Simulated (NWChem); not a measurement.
# CH5ClN2Si2 (SMILES [H]/N=C1\N([SiH3])[SiH]1Cl) at 3 levels

We compute a comparison of 3 runs (HF/def2-SVP, B3LYP/6-31G**, PBE0/def2-SVP) of CH5ClN2Si2. 

The calculation is run with NWChem 7.3.0.

## (1) Starting point

CH5ClN2Si2: 11 atoms, total charge 0, spin state singlet. SMILES: `[H]/N=C1\N([SiH3])[SiH]1Cl`. Geometry: relaxed at PBE0-D4/def2-TZVP.

Bond lengths: N1–C2 1.254 Å, C2–N3 1.417 Å, N3–Si4 1.739 Å, C2–Si5 1.804 Å, N3–Si5 1.722 Å, Si5–Cl6 2.032 Å, N1–H7 1.022 Å, Si4–H8 1.485 Å, Si4–H9 1.481 Å, Si4–H10 1.485 Å, Si5–H11 1.474 Å. Some angles: N1–C2–N3 137.9°, N1–C2–Si5 158.8°, N3–C2–Si5 63.3°, C2–N3–Si4 134.2°, C2–N3–Si5 69.4°, Si4–N3–Si5 156.3°, C2–Si5–N3 47.3°, C2–Si5–Cl6 123.4°, N3–Si5–Cl6 118.7°, C2–N1–H7 112.6°.

## (2) Energy and forces at HF/def2-SVP (run 1)

Input file mymol.nw:

```
start mymol
memory 2200 mb
geometry noautosym nocenter noautoz
N      1.193400     0.300300    -1.986500
C      0.155400     0.227400    -1.286400
N     -0.189100    -0.070000     0.055500
Si     0.721900    -0.476700     1.480400
Si    -1.595500     0.317200    -0.859800
Cl    -2.564000     2.061000    -0.472100
H      2.041200     0.091300    -1.455500
H      1.550000    -1.681300     1.218000
H     -0.255000    -0.745200     2.561300
H      1.616000     0.646500     1.859700
H     -2.608700    -0.727700    -1.094100
end
basis spherical bse
* library def2-SVP
end
scf
thresh 1e-08
maxiter 80
print low
end
task scf gradient
```

On the command line:

```bash
$ nwchem mymol.nw > mymol.out
```

The log of the run:

```text
[...]
  functions       =   121
[...]
  wavefunction    = RHF
[...]
         Total SCF energy =  -1186.620734490939
      One-electron energy =  -2450.734053414289
      Two-electron energy =    856.310271992505
 Nuclear repulsion energy =    407.803046930845
        Time for solution =     35.5s
[...]
                         RHF ENERGY GRADIENTS
    atom               coordinates                        gradient
                 x          y          z           x          y          z
   1 N       2.255199   0.567485  -3.753941    0.005150   0.002985  -0.015432
   2 C       0.293663   0.429724  -2.430944   -0.011533  -0.000636   0.007642
   3 N      -0.357347  -0.132281   0.104880   -0.001255  -0.002999   0.010520
   4 Si      1.364193  -0.900832   2.797550   -0.002515   0.001344  -0.004675
   5 Si     -3.015058   0.599421  -1.624786    0.002725   0.010929  -0.002753
   6 Cl     -4.845257   3.894725  -0.892140    0.002942  -0.006239  -0.000262
   7 H       3.857309   0.172532  -2.750496    0.008263  -0.001652   0.004560
   8 H       2.929075  -3.177196   2.301686    0.000693  -0.001629  -0.001149
   9 H      -0.481880  -1.408224   4.840155   -0.001686  -0.000175   0.000692
  10 H       3.053797   1.221708   3.514323    0.000746   0.001963  -0.000180
  11 H      -4.929728  -1.375154  -2.067549   -0.003531  -0.003892   0.001036
[...]
```

It took 44 s on 1 thread of Intel Xeon Platinum 8375C at 2.90GHz (Ice Lake), shared host; peak memory 0.1 GiB.

## (3) Energy and forces at B3LYP/6-31G(d,p) (spherical functions) (run 2)

Input file sp.nw:

```
START sp
TITLE "CH5ClN2Si2 B3LYP"
memory 2200 mb

GEOMETRY noautosym nocenter noautoz
  N      1.193400     0.300300    -1.986500
  C      0.155400     0.227400    -1.286400
  N     -0.189100    -0.070000     0.055500
  Si     0.721900    -0.476700     1.480400
  Si    -1.595500     0.317200    -0.859800
  Cl    -2.564000     2.061000    -0.472100
  H      2.041200     0.091300    -1.455500
  H      1.550000    -1.681300     1.218000
  H     -0.255000    -0.745200     2.561300
  H      1.616000     0.646500     1.859700
  H     -2.608700    -0.727700    -1.094100
END

BASIS spherical bse
  * library 6-31G**
END

DFT
  xc b3lyp
  grid fine
  convergence energy 1e-08
  maxiter 100
  mulliken
END

TASK dft gradient
```

On the command line:

```bash
$ nwchem sp.nw > sp.out
```

The log of the run:

```text
[...]
          Wavefunction type:  closed shell.
          No. of atoms     :    11
          No. of electrons :    70
[...]
          Charge           :     0
          Spin multiplicity:     1
[...]
          AO basis - number of functions:   121
[...]
              XC Information
              --------------
                         B3LYP Method XC Potential
                     Hartree-Fock (Exact) Exchange  0.200
                        Slater Exchange Functional  0.800 local
                    Becke 1988 Exchange Functional  0.720 non-local
              Lee-Yang-Parr Correlation Functional  0.810
                  VWN I RPA Correlation Functional  0.190 local
[...]
 d= 0,ls=0.0,diis     1  -1189.7148659302 -1.60D+03  1.29D-02  7.81D-01     7.2
[...]
 d= 0,ls=0.0,diis    11  -1189.8156244809 -3.05D-09  4.64D-07  3.54D-09    61.2
         Total DFT energy =    -1189.815624480854
      One electron energy =    -2452.483848401021
           Coulomb energy =      946.251235995264
    Exchange-Corr. energy =      -91.386059005942
 Nuclear repulsion energy =      407.803046930845
[...]
  wavefunction    = closed shell
                         DFT ENERGY GRADIENTS
    atom               coordinates                        gradient
                 x          y          z           x          y          z
   1 N       2.255199   0.567485  -3.753941   -0.007379  -0.001928   0.010888
   2 C       0.293663   0.429724  -2.430944    0.001395  -0.000348   0.001006
   3 N      -0.357347  -0.132281   0.104880    0.000495   0.001890  -0.006664
   4 Si      1.364193  -0.900832   2.797550   -0.003580   0.001801  -0.006022
   5 Si     -3.015058   0.599421  -1.624786    0.006805   0.007031   0.005846
   6 Cl     -4.845257   3.894725  -0.892140    0.005929  -0.009709  -0.001955
   7 H       3.857309   0.172532  -2.750496   -0.003217   0.000711  -0.001595
   8 H       2.929075  -3.177196   2.301686   -0.000408   0.000137  -0.000479
   9 H      -0.481880  -1.408224   4.840155   -0.000223   0.000125  -0.000427
  10 H       3.053797   1.221708   3.514323   -0.000447   0.000195  -0.000565
  11 H      -4.929728  -1.375154  -2.067549    0.000630   0.000096  -0.000032
[...]
```

Wall time 86 s (1 thread of Intel Xeon Platinum 8375C at 2.90GHz (Ice Lake), shared host); peak memory 0.13 GiB.

## (4) Energy and forces at PBE0/def2-SVP (run 3)

Input file job.nw:

```
start job
memory total 2200 mb
charge 0

geometry noautosym nocenter noautoz
  N      1.193400     0.300300    -1.986500
  C      0.155400     0.227400    -1.286400
  N     -0.189100    -0.070000     0.055500
  Si     0.721900    -0.476700     1.480400
  Si    -1.595500     0.317200    -0.859800
  Cl    -2.564000     2.061000    -0.472100
  H      2.041200     0.091300    -1.455500
  H      1.550000    -1.681300     1.218000
  H     -0.255000    -0.745200     2.561300
  H      1.616000     0.646500     1.859700
  H     -2.608700    -0.727700    -1.094100
end

basis spherical bse
  N library def2-SVP
  C library def2-SVP
  Si library def2-SVP
  Cl library def2-SVP
  H library def2-SVP
end

dft
  xc pbe0
  mult 1
  grid fine
  convergence energy 1e-08
  maxiter 100
  mulliken
  print medium
end

task dft gradient
```

On the command line:

```bash
$ nwchem job.nw > job.out
```

The log of the run:

```text
[...]
          Wavefunction type:  closed shell.
          No. of atoms     :    11
          No. of electrons :    70
[...]
          Charge           :     0
          Spin multiplicity:     1
[...]
          AO basis - number of functions:   121
[...]
              XC Information
              --------------
                         PBE0 Method XC Functional
                     Hartree-Fock (Exact) Exchange  0.250
          PerdewBurkeErnzerhof Exchange Functional  0.750
            Perdew 1991 LDA Correlation Functional  1.000 local
           PerdewBurkeErnz. Correlation Functional  1.000 non-local
[...]
 d= 0,ls=0.0,diis     1  -1188.7180835767 -1.60D+03  1.24D-02  7.45D-01     4.8
[...]
 d= 0,ls=0.0,diis    11  -1188.8166873694 -2.02D-09  5.74D-07  4.36D-09    56.6
         Total DFT energy =    -1188.816687369385
      One electron energy =    -2451.767929916331
           Coulomb energy =      945.835988210968
    Exchange-Corr. energy =      -90.687792594866
 Nuclear repulsion energy =      407.803046930845
[...]
  wavefunction    = closed shell
                         DFT ENERGY GRADIENTS
    atom               coordinates                        gradient
                 x          y          z           x          y          z
   1 N       2.255199   0.567485  -3.753941   -0.001044  -0.001513   0.006170
   2 C       0.293663   0.429724  -2.430944   -0.002340   0.000883  -0.002101
   3 N      -0.357347  -0.132281   0.104880   -0.003500  -0.000246   0.002440
   4 Si      1.364193  -0.900832   2.797550   -0.002512   0.001402  -0.004954
   5 Si     -3.015058   0.599421  -1.624786    0.009247   0.002762   0.005167
   6 Cl     -4.845257   3.894725  -0.892140    0.003671  -0.006816  -0.001500
   7 H       3.857309   0.172532  -2.750496   -0.002966   0.000867  -0.002310
   8 H       2.929075  -3.177196   2.301686   -0.001859   0.002438   0.000180
   9 H      -0.481880  -1.408224   4.840155    0.001623   0.000619  -0.002410
  10 H       3.053797   1.221708   3.514323   -0.002083  -0.002075  -0.001106
  11 H      -4.929728  -1.375154  -2.067549    0.001763   0.001680   0.000423
[...]
```

Run time: 71 s. Hardware: 1 thread of Intel Xeon Platinum 8375C at 2.90GHz (Ice Lake), shared host; peak memory 0.13 GiB.

## (5) All runs side by side

| run | level | iteration cap | module | energy (Eh) | largest force (eV/Å) | wall time |
| --- | --- | --- | --- | --- | --- | --- |
| 1 | HF/def2-SVP | 80 | scf | -1186.620734 | 0.851 | 44 s |
| 2 | B3LYP/6-31G** (spherical functions) | 100 | dft | -1189.815624 | 0.684 | 86 s |
| 3 | PBE0/def2-SVP | 100 | dft | -1188.816687 | 0.563 | 71 s |

## (6) What came out

| quantity | value |
| --- | --- |
| run 3: total energy | -1188.81669 Eh |
| run 3: dipole moment | 2.55 D |
| run 3: HOMO energy | -7.13 eV |
| run 3: LUMO energy | -0.35 eV |
| run 3: HOMO–LUMO gap | 6.78 eV |
| run 3: largest force on an atom | 0.563 eV/Å |

Totals of different functionals can't be ranked against each other. All runs together took 3.4 min, the longest 86 s.
